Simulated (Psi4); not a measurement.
# GeH2ClO (SMILES [O][GeH2][Cl]): UPBE0/def2-SVPD

What is the vertical ionisation energy of GeH2ClO at UPBE0/def2-SVPD? 

Program for the calculation: Psi4 1.11.

1 further run of the same task is left out (it didn't finish). Runs told in other sessions of the task aren't counted.

### 1 The structure to begin with

GeH2ClO has 5 atoms, charge 0, and is taken as a doublet. SMILES: `[O][GeH2][Cl]`. The coordinates come from a PBE0-D4/def2-TZVP relaxation.

Bond lengths: O1–Ge2 1.781 Å, Ge2–Cl3 2.144 Å, Ge2–H4 1.531 Å, Ge2–H5 1.531 Å. Angles: O1–Ge2–Cl3 110.8°, O1–Ge2–H4 106.5°, O1–Ge2–H5 106.5°, Cl3–Ge2–H4 108.2°, Cl3–Ge2–H5 108.2°, H4–Ge2–H5 116.7°.

### 2 Energy and forces at UPBE0/def2-SVPD

File clgeh2o.xyz:

```xyz
5
ClGeH2O
O     -0.272400    -0.591800     1.625500
Ge     0.123700    -0.081200    -0.034500
Cl    -1.347100     1.290100    -0.778900
H      0.081000    -1.343800    -0.899000
H      1.464600     0.653000     0.045400
```

File job.py:

```python
import psi4

psi4.set_memory('2200 MB')
psi4.set_num_threads(1)
psi4.core.set_output_file('clgeh2o.out', False)

with open('clgeh2o.xyz') as f:
    atoms = ''.join(f.readlines()[2:])
geom = psi4.geometry('0 2\n' + atoms + 'symmetry c1\nno_reorient\nno_com')

psi4.set_options({
    'basis': 'def2-SVPD',
    'reference': 'uks',
    'puream': True,
    'e_convergence': 1e-09,
    'd_convergence': 1e-08,
    'scf_type': 'pk',
    'dft_radial_points': 99,
    'dft_spherical_points': 590,
    'maxiter': 100,
})

e_tot, wfn = psi4.gradient('pbe0', molecule=geom, return_wfn=True)
psi4.oeprop(wfn, 'MAYER_INDICES', 'QUADRUPOLE', 'DIPOLE', title='PBE0')
print('gradient / Eh bohr^-1')
print(e_tot.np.round(6))
print(f'energy = {wfn.energy():.10f} Eh')
```

Launch:

```sh
python job.py
```

clgeh2o.out:

```text
[...]
  Running in c1 symmetry.
[...]
  Nuclear repulsion =  264.047620248749411
[...]
  Multiplicity = 2
[...]
  Nalpha       = 30
  Nbeta        = 29
[...]
    Number of basis functions: 104
[...]
   @UKS iter   1: -2610.92789421106681   -1.77853e+00   2.41722e-02 ADIIS/DIIS
[...]
   @UKS iter  16: -2612.65521790644380   -1.18234e-11   4.59559e-09 DIIS
[...]
   @S^2 Observed:                7.543399638E-01
[...]
  @UKS Final Energy: -2612.65521790644380
   => Energetics <=
    Nuclear Repulsion Energy =            264.0476202487494106
    One-Electron Energy =               -4159.5928228387238050
    Two-Electron Energy =                1370.5216864179387812
    DFT Exchange-Correlation Energy =     -87.6317017344075282
    Empirical Dispersion Energy =           0.0000000000000000
    VV10 Nonlocal Energy =                  0.0000000000000000
    Total Energy =                      -2612.6552179064433403
  UHF NO Occupations:
  HONO-2 :   28  A 1.9994787
  HONO-1 :   29  A 1.9992354
[...]
  -Total Gradient:
     Atom            X                  Y                   Z
    ------   -----------------  -----------------  -----------------
       1        0.000810431779     0.001444514548    -0.004239161105
       2       -0.006046602386     0.003078663659     0.002313869018
       3        0.004734686453    -0.004457495861     0.002492655245
       4        0.000312331055     0.000078332230    -0.000210236402
       5        0.000161724385    -0.000143565870    -0.000317888907
[...]
 Multipole Moments:
 ------------------------------------------------------------------------------------
     Multipole            Electronic (a.u.)      Nuclear  (a.u.)        Total (a.u.)
 ------------------------------------------------------------------------------------
 L = 1.  Multiply by 2.5417464519 to convert [e a0] to [Debye]
 Dipole X            :         37.6961790          -36.9930897            0.7030893
 Dipole Y            :        -26.5315950           26.2824999           -0.2490951
 Dipole Z            :          3.6441424           -4.1477599           -0.5036175
 Magnitude           :                                                    0.9000075
 L = 2.  Multiply by 1.3450342976 to convert [e a0^2] to [Debye ang]
 Quadrupole XX       :       -149.0411220          121.7176567          -27.3234653
 Quadrupole XY       :         99.9747710          -99.0200161            0.9547549
[...]
```

The script printed:

```text
gradient / Eh bohr^-1
[[ 8.100e-04  1.445e-03 -4.239e-03]
 [-6.047e-03  3.079e-03  2.314e-03]
 [ 4.735e-03 -4.457e-03  2.493e-03]
 [ 3.120e-04  7.800e-05 -2.100e-04]
 [ 1.620e-04 -1.440e-04 -3.180e-04]]
energy = -2612.6552179064 Eh
```

It took 38 s on 1 thread of AMD EPYC 7R43 (Zen 3), shared host; peak memory 0.81 GiB.

### 3 The singlet cation at the same level

File input.in:

```
memory 2200 mb

molecule system {
  1 1
  O
  Ge 1 R2
  Cl 2 R3 1 A3
  H 2 R4 1 A4 3 D4
  H 2 R5 4 A5 1 D5

  R2 = 1.78135
  R3 = 2.144259
  A3 = 110.75046
  R4 = 1.530798
  A4 = 106.47798
  D4 = -117.40806
  R5 = 1.530832
  A5 = 116.71093
  D5 = 118.6805
  symmetry c1
}

set basis def2-SVPD
set puream true
set e_convergence 1e-09
set d_convergence 1e-08
set scf_type pk
set dft_radial_points 99
set dft_spherical_points 590

result, w = gradient('pbe0', return_wfn=True)
oeprop(w, 'QUADRUPOLE', 'MAYER_INDICES', 'MULLIKEN_CHARGES')
```

Launch:

```sh
psi4 -n 1 input.in input.out
```

input.out:

```text
[...]
  Running in c1 symmetry.
[...]
  Nuclear repulsion =  264.047633092731360
[...]
  Multiplicity = 1
[...]
  Nalpha       = 29
  Nbeta        = 29
[...]
    Number of basis functions: 104
[...]
   @RKS iter   1: -2610.23173172745601   -1.08236e+00   2.46222e-02 ADIIS/DIIS
[...]
   @RKS iter  16: -2612.18766901129493   -2.72848e-12   2.78255e-09 DIIS
[...]
  @RKS Final Energy: -2612.18766901129493
   => Energetics <=
    Nuclear Repulsion Energy =            264.0476330927313597
    One-Electron Energy =               -4144.4266722646771086
    Two-Electron Energy =                1355.5128167467378262
    DFT Exchange-Correlation Energy =     -87.3214465860869780
    Empirical Dispersion Energy =           0.0000000000000000
    VV10 Nonlocal Energy =                  0.0000000000000000
    Total Energy =                      -2612.1876690112949291
[...]
  -Total Gradient:
     Atom            X                  Y                   Z
    ------   -----------------  -----------------  -----------------
       1       -0.000001773554    -0.006839435038    -0.016337502045
       2       -0.000003034305     0.024423165290     0.020573798518
       3       -0.000000295022    -0.004872553722    -0.002164686484
       4        0.009503723428    -0.006369021522    -0.001060399004
       5       -0.009498621938    -0.006364374280    -0.001055990158
[...]
 Multipole Moments:
 ------------------------------------------------------------------------------------
     Multipole            Electronic (a.u.)      Nuclear  (a.u.)        Total (a.u.)
 ------------------------------------------------------------------------------------
 L = 1.  Multiply by 2.5417464519 to convert [e a0] to [Debye]
 Dipole X            :         -0.0000743            0.0001204            0.0000462
 Dipole Y            :          2.3386209           -1.4541456            0.8844753
 Dipole Z            :          0.6304269            0.0403702            0.6707972
 Magnitude           :                                                    1.1100745
 L = 2.  Multiply by 1.3450342976 to convert [e a0^2] to [Debye ang]
 Quadrupole XX       :        -33.0177019           12.1299274          -20.8877745
 Quadrupole XY       :          0.0001572           -0.0000368            0.0001204
[...]
  Mulliken Charges: (a.u.)
   Center  Symbol    Alpha    Beta     Spin     Total
       1     O     4.22302  4.22302  0.00000 -0.44603
       2    GE    15.31877 15.31877  0.00000  1.36247
       3    CL     8.60459  8.60459  0.00000 -0.20919
       4     H     0.42681  0.42681  0.00000  0.14638
       5     H     0.42681  0.42681  0.00000  0.14638
   Total alpha = 29.00000, Total beta = 29.00000, Total charge =  1.00000
  Mayer Bond Indices:
[...]
```

Run time: 27 s. Hardware: 1 thread of AMD EPYC 7R43 (Zen 3), shared host; peak memory 0.82 GiB.

### 4 Summary of results

At UPBE0/def2-SVPD:

```
                                           quantity           value
                      doublet GeH2ClO: total energy  -2612.65522 Eh
                     doublet GeH2ClO: dipole moment          2.29 D
doublet GeH2ClO: HOMO energy (highest over α and β)        -9.17 eV
 doublet GeH2ClO: LUMO energy (lowest over α and β)        -4.79 eV
                              doublet GeH2ClO: ⟨S²⟩           0.754
          doublet GeH2ClO: largest force on an atom      0.369 eV/Å
                       singlet cation: total energy  -2612.18767 Eh
                        singlet cation: HOMO energy       -15.86 eV
                        singlet cation: LUMO energy       -14.16 eV
                      singlet cation: HOMO–LUMO gap         1.70 eV
           singlet cation: largest force on an atom      1.642 eV/Å
 vertical ionisation energy (to the singlet cation)       12.723 eV
```

What this shows: Removing an electron at fixed nuclei costs 12.72 eV (293 kcal/mol). The largest force (doublet GeH2ClO) is 0.37 eV/Å: the shape isn't a stationary point for this species at this level. Only the singlet of the ionised species was computed; a triplet could lie lower. Mulliken charges (singlet cation) run from -0.45 on O1 to +1.36 on Ge2; in a basis this large or diffuse they mean little.
